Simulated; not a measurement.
# AlC5: what a guessed cell relaxes into, part 3 of 3

Aim: relax a trial structure of AlC5 and see where it ends.

DFT PBE, scalar-relativistic, plane waves, PAW.

**7. Full relaxation**

The end of the coarse run is made exact in the group found at a tolerance of 0.06 Å and reduced to its primitive cell.

input.yaml reads:

```yaml
crystal:
  lattice:
    - [3.5996166869, 0.0, 0.0]
    - [0.0, 3.5996166869, 0.0]
    - [0.0, 0.0, 4.3529300724]
  atoms:
    - { symbol: Al, position: [0.5, 0.5, 0.6882280182] }
    - { symbol: C, position: [0.7908958237, 0.7908958237, 0.3454019322] }
    - { symbol: C, position: [0.2091041763, 0.2091041763, 0.3454019322] }
    - { symbol: C, position: [0.2091041763, 0.7908958237, 0.3454019322] }
    - { symbol: C, position: [0.7908958237, 0.2091041763, 0.3454019322] }
    - { symbol: C, position: [0.5, 0.5, 0.1410292033] }
basis:
  ecutwfc: 420
kpoints:
  mp_grid: { grid: [10, 10, 10] }
hamiltonian:
  xc: pbe
scf:
  occupations: { method: gaussian, width: 0.1 }
output:
  forces: true
  stress: true
  eigenvalues: true
  write_density: true
  write_potential: true
  elf: true
  volumetric_format: npy
relax:
  adjacent_minimum: "off"
  f_tol: 0.01
  max_steps: 80
  cell: { stress_tol: 0.05 }
```

Run with:

```bash
$ dft run input.yaml --threads 1 --pin off --max-ram 2560MiB --backend cpu --events-out ev --progress --plain --runs-dir out
```

What it wrote:

```text
Warning: RAYON_NUM_THREADS=1 ignored (pool sized by the plan → 1); use --threads N
[... 9 set-up lines as earlier in the session ...]
Crystal: 6 atoms, lattice volume = 56.402 Å³
Basis set: ecut = 420 eV, 1103 PW (Γ), exchange–correlation on 50×50×60 points (8 copies of the dense FFT grid, shifted against one another)
Bands: 18, of which v1, the nominal top of the filled ones, is band 12 counted from 1 (11 counted from 0)
[... 1 set-up line as earlier in the session ...]
Space group: P4mm (ITA 99), of the structure as read, at distance tolerance 3.8e-5 Å
k-points: 126 of 1000 (time reversal used)
[... 8 set-up lines as earlier in the session ...]
SCF iter   1: F=—  HF=-1782.892141 eV  |F-HF|=—  |Δ(HF+E_count)|=         —  Δρ=2.34e-2  dr2=3.05e-1  ethr=1.77e-3  ⟨swp⟩=6.7  Hψ=12661  notcnv=0
preconditioner: auto → Kerker (q_TF=auto, 2.349 Å⁻¹)  [metal: Δε(μ)=0.010 eV  Ē_g=12.431 eV  σ=0.100 eV  W_gap=0.06  n_scr=14 (ndim 8)  ℏωp=23.7 eV  f_vac=0.001  D(μ)=1.18/eV (n_scr^D=6)]
SCF iter   2: F=—  HF=-1782.835654 eV  |F-HF|=—  |Δ(HF+E_count)|=   5.65e-2  Δρ=1.17e-2  dr2=6.72e-2  ethr=1.33e-3  ⟨swp⟩=1.9  Hψ=3609  notcnv=0  defer=178
SCF iter   3: F=—  HF=-1782.826046 eV  |F-HF|=—  |Δ(HF+E_count)|=   9.61e-3  Δρ=2.63e-3  dr2=4.64e-3  ethr=2.92e-4  ⟨swp⟩=2.8  Hψ=3777  notcnv=0  defer=207
SCF iter   4: F=—  HF=-1782.827285 eV  |F-HF|=—  |Δ(HF+E_count)|=   1.24e-3  Δρ=8.72e-4  dr2=8.41e-4  ethr=2.02e-5  ⟨swp⟩=2.5  Hψ=3193  notcnv=0  defer=207
SCF iter   5: F=—  HF=-1782.828073 eV  |F-HF|=—  |Δ(HF+E_count)|=   7.88e-4  Δρ=2.84e-4  dr2=1.16e-4  ethr=3.66e-6  ⟨swp⟩=2.2  Hψ=3195  notcnv=0  defer=207
SCF iter   6: F=—  HF=-1782.828201 eV  |F-HF|=—  |Δ(HF+E_count)|=   1.28e-4  Δρ=8.51e-5  dr2=6.41e-6  ethr=5.06e-7  ⟨swp⟩=2.1  Hψ=3355  notcnv=0  defer=207
SCF iter   7: F=—  HF=-1782.828322 eV  |F-HF|=—  |Δ(HF+E_count)|=   1.21e-4  Δρ=1.68e-5  dr2=1.99e-7  ethr=2.79e-8  ⟨swp⟩=2.1  Hψ=3658  notcnv=0  defer=207
SCF iter   8: F=-1782.828322 eV  HF=-1782.828322 eV  |F-HF|=1.39e-9  |Δ(HF+E_count)|=   1.13e-7  Δρ=4.40e-6  dr2=1.95e-8  ethr=4.35e-10  ⟨swp⟩=14.2  Hψ=16619  notcnv=0
SCF 1 converged in 8 iterations: F = -1782.828322 eV  dr2 = 1.95e-8
relax step   1: F+E_penalty+E_count = -1782.82832224 eV  Δ(F+E_penalty+E_count) = +0.000e0 eV  max|allowed force component| = 1.179e-1 eV/Å  Δτ_max = 0.0000 Å  P = +0.888 GPa  Ω = 56.402 Å³  (8 SCF iters, dr2 threshold 1.00e-7 eV, accepted)
Crystal: 6 atoms, lattice volume = 56.529 Å³
[... 2 set-up lines as earlier in the session ...]
iter 1 solved again at ethr=8.87e-7 eV; its pass at ethr=3.10e-3 eV (dr2=2.04e-4 eV) is discarded
SCF iter   1: F=—  HF=-1782.828946 eV  |F-HF|=—  |Δ(HF+E_count)|=         —  Δρ=6.04e-4  dr2=2.08e-4  ethr=8.87e-7  ⟨swp⟩=2.5  Hψ=14435  notcnv=0
preconditioner: auto → LDOS  [metal: Δε(μ)=0.007 eV  Ē_g=12.527 eV  σ=0.100 eV  W_gap=0.04  n_scr=14 (ndim 8)  ℏωp=23.7 eV  f_vac=0.027  D(μ)=1.22/eV (n_scr^D=6)  β→1.0]
SCF iter   2: F=—  HF=-1782.829036 eV  |F-HF|=—  |Δ(HF+E_count)|=   8.96e-5  Δρ=3.74e-4  dr2=1.23e-4  ethr=8.87e-7  ⟨swp⟩=2.0  Hψ=3672  notcnv=0
SCF iter   3: F=—  HF=-1782.828997 eV  |F-HF|=—  |Δ(HF+E_count)|=   3.92e-5  Δρ=6.59e-5  dr2=2.89e-6  ethr=5.33e-7  ⟨swp⟩=2.0  Hψ=3435  notcnv=0
SCF iter   4: F=-1782.828996 eV  HF=-1782.828996 eV  |F-HF|=7.82e-9  |Δ(HF+E_count)|=   6.29e-7  Δρ=1.08e-5  dr2=5.75e-8  ethr=2.61e-9  ⟨swp⟩=10.8  Hψ=17377  notcnv=0
SCF 2 converged in 4 iterations: F = -1782.828996 eV  dr2 = 5.75e-8
relax step   2: F+E_penalty+E_count = -1782.82899593 eV  Δ(F+E_penalty+E_count) = -6.737e-4 eV  max|allowed force component| = 6.127e-2 eV/Å  Δτ_max = 0.0023 Å  P = +0.502 GPa  Ω = 56.529 Å³  energy of the carried Pulay correction = -3.670e-4 eV  (4 SCF iters, dr2 threshold 6.00e-7 eV, accepted)
Crystal: 6 atoms, lattice volume = 56.700 Å³
iter 1 solved again at ethr=1.28e-6 eV; its pass at ethr=3.10e-3 eV (dr2=2.96e-4 eV) is discarded
SCF iter   1: F=—  HF=-1782.828912 eV  |F-HF|=—  |Δ(HF+E_count)|=         —  Δρ=7.08e-4  dr2=2.97e-4  ethr=1.28e-6  ⟨swp⟩=2.4  Hψ=14408  notcnv=0
preconditioner: auto → LDOS  [metal: Δε(μ)=0.017 eV  Ē_g=12.506 eV  σ=0.100 eV  W_gap=0.10  n_scr=14 (ndim 8)  ℏωp=23.6 eV  f_vac=0.027  D(μ)=1.16/eV (n_scr^D=6)  β→1.0]
SCF iter   2: F=—  HF=-1782.828981 eV  |F-HF|=—  |Δ(HF+E_count)|=   6.90e-5  Δρ=4.19e-4  dr2=1.47e-4  ethr=1.28e-6  ⟨swp⟩=2.0  Hψ=3673  notcnv=0
SCF iter   3: F=—  HF=-1782.828933 eV  |F-HF|=—  |Δ(HF+E_count)|=   4.79e-5  Δρ=8.15e-5  dr2=4.87e-6  ethr=6.41e-7  ⟨swp⟩=2.1  Hψ=3453  notcnv=0
SCF iter   4: F=-1782.828932 eV  HF=-1782.828932 eV  |F-HF|=1.99e-8  |Δ(HF+E_count)|=   1.14e-6  Δρ=1.35e-5  dr2=1.02e-7  ethr=2.61e-9  ⟨swp⟩=8.3  Hψ=16662  notcnv=0
SCF 3 converged in 4 iterations: F = -1782.828932 eV  dr2 = 1.02e-7
relax step   3: F+E_penalty+E_count = -1782.82893231 eV  Δ(F+E_penalty+E_count) = +6.362e-5 eV  max|allowed force component| = 1.335e-3 eV/Å  Δτ_max = 0.0025 Å  P = -0.014 GPa  Ω = 56.700 Å³  energy of the carried Pulay correction = -8.579e-4 eV  (4 SCF iters, dr2 threshold 6.00e-7 eV, accepted)
[... 1 set-up line as earlier in the session ...]
iter 1 solved again at ethr=1.13e-7 eV; its pass at ethr=3.10e-3 eV (dr2=2.59e-5 eV) is discarded
SCF iter   1: F=—  HF=-1782.829637 eV  |F-HF|=—  |Δ(HF+E_count)|=         —  Δρ=3.00e-5  dr2=1.51e-7  ethr=1.13e-7  ⟨swp⟩=3.4  Hψ=18956  notcnv=0
preconditioner: auto → LDOS  [metal: Δε(μ)=0.017 eV  Ē_g=12.509 eV  σ=0.100 eV  W_gap=0.10  n_scr=14 (ndim 8)  ℏωp=23.6 eV  f_vac=0.026  D(μ)=1.16/eV (n_scr^D=6)  β→1.0]
SCF iter   2: F=—  HF=-1782.829750 eV  |F-HF|=—  |Δ(HF+E_count)|=   1.13e-4  Δρ=9.31e-6  dr2=4.24e-8  ethr=6.55e-10  ⟨swp⟩=2.3  Hψ=3872  notcnv=0
SCF iter   3: F=—  HF=-1782.829750 eV  |F-HF|=—  |Δ(HF+E_count)|=   9.31e-9  Δρ=2.60e-6  dr2=3.54e-9  ethr=1.84e-10  ⟨swp⟩=2.0  Hψ=3452  notcnv=0
SCF iter   4: F=—  HF=-1782.829750 eV  |F-HF|=—  |Δ(HF+E_count)|=  1.51e-10  Δρ=5.95e-7  dr2=2.84e-10  ethr=1.54e-11  ⟨swp⟩=2.0  Hψ=3364  notcnv=0
SCF iter   5: F=-1782.829750 eV  HF=-1782.829750 eV  |F-HF|=4.09e-12  |Δ(HF+E_count)|=  4.96e-11  Δρ=1.01e-7  dr2=6.96e-12  ethr=1.00e-12  ⟨swp⟩=7.5  Hψ=11059  notcnv=0
SCF 4 converged in 5 iterations: F = -1782.829750 eV  dr2 = 6.96e-12
relax step   4: F+E_penalty+E_count = -1782.82975034 eV  Δ(F+E_penalty+E_count) = -8.180e-4 eV  max|allowed force component| = 1.291e-3 eV/Å  Δτ_max = 0.0000 Å  P = +0.009 GPa  Ω = 56.700 Å³  stress off target by 6.19e-2 GPa  SCF on the basis re-selected at this cell (its energy is not comparable with the rows above)  (5 SCF iters)
basis re-selected at this cell: Δ(F+E_penalty+E_count) = -8.180e-4 eV, ΔP = +0.022 GPa vs the last step (what re-selecting the basis moved, of the pressure what is left beyond the Pulay correction that the steps carried, after the strain that the cell walked since its last selection, with what the two solves' SCF thresholds leave and, on support functions, any second-order correction that the steps lacked; it is no measure of the basis error at this ecutwfc). This SCF's stress stands 6.19e-2 GPa from its target on what of the cell is left free (relax.cell.stress_tol is 5.00e-2 GPa) and its largest allowed force component is 1.29e-3 eV/Å (relax.f_tol is 1.00e-2 eV/Å): not within both, so this SCF does not close the relaxation
Crystal: 6 atoms, lattice volume = 56.705 Å³
iter 1 solved again at ethr=4.97e-9 eV; its pass at ethr=3.10e-3 eV (dr2=1.14e-6 eV) is discarded
SCF iter   1: F=—  HF=-1782.829620 eV  |F-HF|=—  |Δ(HF+E_count)|=         —  Δρ=5.11e-5  dr2=1.14e-6  ethr=4.97e-9  ⟨swp⟩=2.4  Hψ=15060  notcnv=0
preconditioner: auto → LDOS  [metal: Δε(μ)=0.017 eV  Ē_g=12.509 eV  σ=0.100 eV  W_gap=0.10  n_scr=14 (ndim 8)  ℏωp=23.6 eV  f_vac=0.027  D(μ)=1.16/eV (n_scr^D=6)  β→1.0]
SCF iter   2: F=—  HF=-1782.829733 eV  |F-HF|=—  |Δ(HF+E_count)|=   1.13e-4  Δρ=3.53e-5  dr2=1.01e-6  ethr=4.96e-9  ⟨swp⟩=2.0  Hψ=3599  notcnv=0
SCF iter   3: F=—  HF=-1782.829733 eV  |F-HF|=—  |Δ(HF+E_count)|=   2.56e-7  Δρ=4.72e-6  dr2=1.23e-8  ethr=4.41e-9  ⟨swp⟩=2.2  Hψ=3370  notcnv=0
SCF iter   4: F=-1782.829733 eV  HF=-1782.829733 eV  |F-HF|=2.65e-10  |Δ(HF+E_count)|=  1.11e-10  Δρ=1.03e-6  dr2=5.79e-10  ethr=4.17e-11  ⟨swp⟩=7.7  Hψ=11522  notcnv=0
SCF 5 converged in 4 iterations: F = -1782.829733 eV  dr2 = 5.79e-10
relax step   5: F+E_penalty+E_count = -1782.82973285 eV  Δ(F+E_penalty+E_count) = +1.749e-5 eV  max|allowed force component| = 9.341e-4 eV/Å  Δτ_max = 0.0001 Å  P = -0.006 GPa  Ω = 56.705 Å³  energy of the carried Pulay correction = -1.998e-5 eV  (4 SCF iters, dr2 threshold 9.58e-9 eV, accepted)
iter 1 solved again at ethr=1.09e-7 eV; its pass at ethr=3.10e-3 eV (dr2=2.50e-5 eV) is discarded
SCF iter   1: F=—  HF=-1782.829632 eV  |F-HF|=—  |Δ(HF+E_count)|=         —  Δρ=4.62e-6  dr2=6.90e-9  ethr=1.09e-7  ⟨swp⟩=3.4  Hψ=18904  notcnv=0
eigensolver tolerance schedule: the retry pair's looser diagonalisation over-reported the residual by 3623.66 of it (diagonalisation noise at 0.15 of the residual, at the tolerance the schedule requests for it); recorded, not acted on — ethr = c·dr2/N_el stays at c = 1.0e-1
SCF iter   2: F=—  HF=-1782.829743 eV  |F-HF|=—  |Δ(HF+E_count)|=   1.12e-4  Δρ=5.15e-6  dr2=1.19e-8  ethr=3.00e-11  ⟨swp⟩=3.1  Hψ=4897  notcnv=0
SCF iter   3: F=—  HF=-1782.829743 eV  |F-HF|=—  |Δ(HF+E_count)|=  6.98e-10  Δρ=2.29e-6  dr2=1.45e-9  ethr=3.00e-11  ⟨swp⟩=2.5  Hψ=3280  notcnv=0
SCF iter   4: F=—  HF=-1782.829743 eV  |F-HF|=—  |Δ(HF+E_count)|=  5.02e-10  Δρ=1.53e-6  dr2=7.13e-10  ethr=6.32e-12  ⟨swp⟩=1.0  Hψ=2268  notcnv=0
SCF iter   5: F=—  HF=-1782.829743 eV  |F-HF|=—  |Δ(HF+E_count)|=  3.17e-10  Δρ=5.12e-7  dr2=1.09e-10  ethr=3.10e-12  ⟨swp⟩=2.0  Hψ=3467  notcnv=0
SCF iter   6: F=-1782.829743 eV  HF=-1782.829743 eV  |F-HF|=1.36e-12  |Δ(HF+E_count)|=  1.23e-11  Δρ=7.74e-8  dr2=2.61e-12  ethr=1.00e-12  ⟨swp⟩=6.2  Hψ=9746  notcnv=0
SCF 6 converged in 6 iterations: F = -1782.829743 eV  dr2 = 2.61e-12
relax step   6: F+E_penalty+E_count = -1782.82974329 eV  Δ(F+E_penalty+E_count) = -1.044e-5 eV  max|allowed force component| = 9.158e-4 eV/Å  Δτ_max = 0.0000 Å  P = -0.006 GPa  Ω = 56.705 Å³  stress off target by 1.75e-2 GPa  SCF on the basis re-selected at this cell (its energy is not comparable with the rows above)  (6 SCF iters)
basis re-selected at this cell: Δ(F+E_penalty+E_count) = -1.044e-5 eV, ΔP = +0.000 GPa vs the last step (what re-selecting the basis moved, of the pressure what is left beyond the Pulay correction that the steps carried, after the strain that the cell walked since its last selection, with what the two solves' SCF thresholds leave and, on support functions, any second-order correction that the steps lacked; it is no measure of the basis error at this ecutwfc). This SCF's stress stands 1.75e-2 GPa from its target on what of the cell is left free (relax.cell.stress_tol is 5.00e-2 GPa) and its largest allowed force component is 9.16e-4 eV/Å (relax.f_tol is 1.00e-2 eV/Å): within both
SCF converged after 6 iterations
Free energy (F): -1782.829743 eV
Harris-Foulkes:  -1782.829743 eV  (|F-HF|=1.36e-12)
Internal energy: -1782.823935 eV  (E = F + TS)
E sigma→0 (E₀):  -1782.826839 eV
Entropy (-TS):   -0.005809 eV (-0.968 meV/atom)
Fermi energy:    8.795176 eV
--- Per-component energies (eV) ---
  E_band       = 7.490653
  E_kinetic    = 467.192736
  E_local      = -831.302154  (includes V_loc(G=0)·N_el)
  E_nonlocal   = 144.566491
  E_hartree    = 293.262049
  E_xc         = -278.705589
  E_vxc        = -325.102100  (∫ρ·V_xc dr)
  E_paw        = -961.551295  (= ΣΔE_a)
  E_vpaw       = -34.388469  (= ΣTr[D̂ρ^β])
  E_aug_tail   = 0.000030  (compensation charges beyond the density's cutoff)
  E_ewald      = -616.286202
  E_smearing   = -0.005809  (= −TS)
  E_closure    = 0.000000  (closes the sum)
  Σ components = -1782.829743   (vs F -1782.829743, Δ=0.00e0)
--- Forces (eV/Å), atoms counted from 1 ---
  atom   1  Al    -0.00000000     0.00000000     0.00066987
  atom   2  C     -0.00077503    -0.00077503    -0.00039401
  atom   3  C      0.00077503     0.00077503    -0.00039401
  atom   4  C      0.00077503    -0.00077503    -0.00039401
  atom   5  C     -0.00077503     0.00077503    -0.00039401
  atom   6  C      0.00000000     0.00000000     0.00091775
  max |Σ_I F_I| component: 1.16e-5 eV/Å
--- Stress (GPa, compression-positive) ---
       -0.000291      -0.000000      -0.000000
       -0.000000      -0.000291      -0.000000
       -0.000000      -0.000000      -0.017454
  P = ⅓ Tr σ = -0.0060 GPa (-0.060 kbar)
--- Band table (eV; the first three rows and the last of 126) ---
  k-point 0: bands = ["-11.4411", "-5.4917", "-1.9610", "-1.9610", "-0.6955", "-0.5900", "2.1796", "2.8903", "2.8903", "6.7667", "6.7667", "8.2699", "9.1255", "13.0288", "13.6895", "13.9382", "13.9382", "15.9541"]
  k-point 1: bands = ["-11.4320", "-5.4912", "-1.9544", "-1.9544", "-0.8088", "-0.6918", "2.4755", "2.8879", "2.8879", "6.7084", "6.7084", "8.2766", "9.1320", "12.9564", "13.6643", "14.0685", "14.0685", "15.7175"]
  k-point 2: bands = ["-11.4079", "-5.4902", "-1.9372", "-1.9372", "-1.2533", "-0.6827", "2.8810", "2.8810", "3.1246", "6.5624", "6.5624", "8.2940", "9.1924", "12.7240", "13.5962", "14.3962", "14.3962", "15.1003"]
  k-point 125: bands = ["-8.5765", "-7.3997", "-5.6353", "-5.6353", "0.2452", "3.1164", "3.1164", "3.4975", "5.9058", "6.8261", "6.8261", "8.4571", "8.5337", "13.7354", "13.7354", "14.3393", "14.5528", "15.8744"]
--- Relaxed structure (4 steps of the walk, 4 accepted, 2 SCFs on fresh bases) ---
  F+E_penalty+E_count = -1782.82974329 eV   max|allowed force component| = 9.158e-4 eV/Å   (the final SCF, on the basis selected at the relaxed cell)
  cell:  # Å, volume = 56.7046 Å³
    - [3.6083005149113334, 0.0, -3.7239104427665694e-32]
    - [-4.5193087897652546e-35, 3.6083005149113334, 0.0]
    - [-4.503235528448178e-32, 0.0, 4.355246799808022]
  atoms:
    - { symbol: Al, position: [0.5, 0.5, 0.6878771965429324] }
    - { symbol: C, position: [0.7908214825700856, 0.7908214825700856, 0.3452197267673404] }
    - { symbol: C, position: [0.2091785174299145, 0.2091785174299145, 0.3452197267673404] }
    - { symbol: C, position: [0.2091785174299145, 0.7908214825700856, 0.3452197267673404] }
    - { symbol: C, position: [0.7908214825700856, 0.2091785174299145, 0.3452197267673404] }
    - { symbol: C, position: [0.5, 0.5, 0.14210884668770588] }
```

Run time: 1.8 min. Hardware: 1 thread of Arm Neoverse V1, shared host; peak memory 0.42 GiB.

Relaxation path:

```
step  energy from step 1 (eV/cell)  largest force component (eV/Å)  pressure (GPa)  volume (Å³)
   1                        0.0000                          0.1179            0.89        56.40
   2                       -0.0007                          0.0613            0.50        56.53
   3                       -0.0006                          0.0013           -0.01        56.70
   4                       -0.0014                          0.0013            0.01        56.70
   5                       -0.0014                          0.0009           -0.01        56.70
   6                       -0.0014                          0.0009           -0.01        56.70
```

Step 1 is the start. Steps 4, 6 each repeat the geometry before them on a plane-wave basis chosen anew, so the energy can jump there without any move.

|  | before | after | change |
| --- | --- | --- | --- |
| a (Å) | 3.600 | 3.608 | +0.2 % |
| b (Å) | 3.600 | 3.608 | +0.2 % |
| c (Å) | 4.353 | 4.355 | +0.1 % |
| volume (Å³/atom) | 9.40 | 9.45 | +0.5 % |
| shortest distance (Å) | 1.505 | 1.510 | +0.3 % |
| space group (0.01 Å) | P4mm | P4mm | same |

Forces and stress were held to the start's 8 operations: a distortion of lower symmetry was not tested.

Density in a lattice plane of the grid's cell (edges 3.61 and 4.36 Å, at 0.500 of the third edge), which holds Al and C.

Ten even steps from ' ' (0.03 e/Å³) to '@' (1.84 e/Å³):
```
            ..::--======--::..          
            ....::::--::::....          
              ..............            
                                        
                                        
                                        
                                        
        ......              ......      
      ............      ............    
    ..................................  
  ......::::::..............::::::......
........::::::::..........::::::::......
........::::::::::::::::::::::::::......
........::::----==========----::::......
  ......::::--++**********++--::::......
      ....::==**##%%%%%%##**==::....    
        ..::==**##%%%%%%##**==::..      
        ..::--++##@@@@@@##++--::..      
          ..::==##@@@@@@##==::..        
          ..::--++**##**++--::..        
```
Columns run along the first of these edges and rows up along the second, over one cell in 20 and 20 even steps from the bottom left corner. Atoms in the plane (fractional): Al at (0.50, 0.69), C at (0.50, 0.14).

ELF in the same plane.

Ten even steps from ' ' (0.01) to '@' (0.97):
```
      ..--**%%@@@@@@@@@@@@@@%%**--..    
      ..--++##%%@@@@@@@@@@%%##++--..    
      ..::==**##############**==::..    
      ..::::----::::::::::----::::..    
    ....::::..              ..::::....  
    ..::--::..      ..      ..::--::..  
    ..--====--..          ..--====--..  
    ..--==++==::          ::==++==--..  
    ..--==++++--..      ..--++++==--..  
    ..::========::..  ..::========::..  
    ..::--====--::......::--====--::..  
    ..::------::::......::::------::..  
    ..::::--------::::::--------::::..  
    ....::--==++++======++++==--::....  
    ....::==++****++==++****++==::....  
      ..--++****++--..--++****++--..    
      ..--++****==..  ..==****++--..    
      ..--++****++--::--++****++--..    
      ..--++####%%######%%####++--..    
      ..--++##%%@@@@@@@@@@%%##++--..    
```
Columns run along the first of these edges and rows up along the second, over one cell in 20 and 20 even steps from the bottom left corner. Atoms in the plane (fractional): Al at (0.50, 0.69), C at (0.50, 0.14).

Both are smooth fields of the valence electrons: close to the nuclei they are not physical.

Outside the cores ELF peaks at 0.97 on the C–Al line, 0.8 Å from C; 0.93 on the C–C line, 0.8 Å from C; 0.92 beside C, off the lines to its neighbours, 0.9 Å from C.

**8. Changed: occupations.method methfessel_paxton, occupations.width 0.3**

input.yaml reads:

```yaml
crystal:
  lattice:
    - [3.6083005149, 0.0, 0.0]
    - [0.0, 3.6083005149, 0.0]
    - [0.0, 0.0, 4.3552467998]
  atoms:
    - { symbol: Al, position: [0.5, 0.5, 0.6878771965] }
    - { symbol: C, position: [0.7908214826, 0.7908214826, 0.3452197268] }
    - { symbol: C, position: [0.2091785174, 0.2091785174, 0.3452197268] }
    - { symbol: C, position: [0.2091785174, 0.7908214826, 0.3452197268] }
    - { symbol: C, position: [0.7908214826, 0.2091785174, 0.3452197268] }
    - { symbol: C, position: [0.5, 0.5, 0.1421088467] }
basis:
  ecutwfc: 420
kpoints:
  mp_grid: { grid: [10, 10, 10] }
hamiltonian:
  xc: pbe
scf:
  occupations: { method: methfessel_paxton, width: 0.3 }
output:
  forces: true
  eigenvalues: true
  stress: true
```

Run with:

```bash
$ dft run input.yaml --threads 1 --pin off --max-ram 2560MiB --backend cpu --events-out ev --progress --plain --runs-dir out
```

What it wrote (excerpt; [...] marks lines left out):

```text
Warning: RAYON_NUM_THREADS=1 ignored (pool sized by the plan → 1); use --threads N
[...]
[... 4 set-up lines as earlier in the session ...]
[...]
Crystal: 6 atoms, lattice volume = 56.705 Å³
[...]
  atom   6  C     -0.00000000     0.00000000    -0.03338794
[...]
--- Stress (GPa, compression-positive) ---
       -0.334539       0.000000       0.000000
        0.000000      -0.334539       0.000000
        0.000000       0.000000       0.052151
  P = ⅓ Tr σ = -0.2056 GPa (-2.056 kbar)
--- Band table (eV; the first three rows and the last of 126) ---
  k-point 0: bands = ["-11.4439", "-5.4937", "-1.9645", "-1.9645", "-0.6994", "-0.5913", "2.1809", "2.8874", "2.8874", "6.7643", "6.7643", "8.2648", "9.1257", "13.0273", "13.6865", "13.9386", "13.9386", "15.9540"]
[...]
```

Wall time 16 s (1 thread of Arm Neoverse V1, shared host); peak memory 0.39 GiB.

| run | ending | energy change | pressure (GPa) | gap (eV) | force (eV/Å) | cycles | time |
| --- | --- | --- | --- | --- | --- | --- | --- |
| step 7 | converged | 0 | 0.0 | 0.00 | 0.00 | - | 1.8 min |
| variant | converged | -0.3 meV/atom (σ→0) | -0.2 | 0.00 | 0.03 | 8 | 16 s |

Changing the smearing moves the energy by -0.3 meV/atom (σ→0 values), and the largest force goes from 0.00 to 0.03 eV/Å.

**9. Summary of results**

What follows sums up all 3 parts. Changes of volume or cell count from the first structure of part 1.

| quantity | value |
| --- | --- |
| symmetry at the end (tolerance 0.05 Å) | space group P4mm (No. 99) |
| conventional cell | a = 3.608 Å, b = 3.608 Å, c = 4.355 Å, α = 90.00°, β = 90.00°, γ = 90.00° |
| volume | 9.45 Å³/atom |
| energy over the elements | +1.57 eV/atom |
| gap on the mesh | none (metal) |

In words: The space group P4mm (No. 99) is kept, and the volume per atom shrinks by 40.1 % from the first guess. The formation energy is positive, so the separate elements lie lower. No finished test with a distortion of lower symmetry is shown, so the end may be a saddle point. Other magnetic orders were not searched.
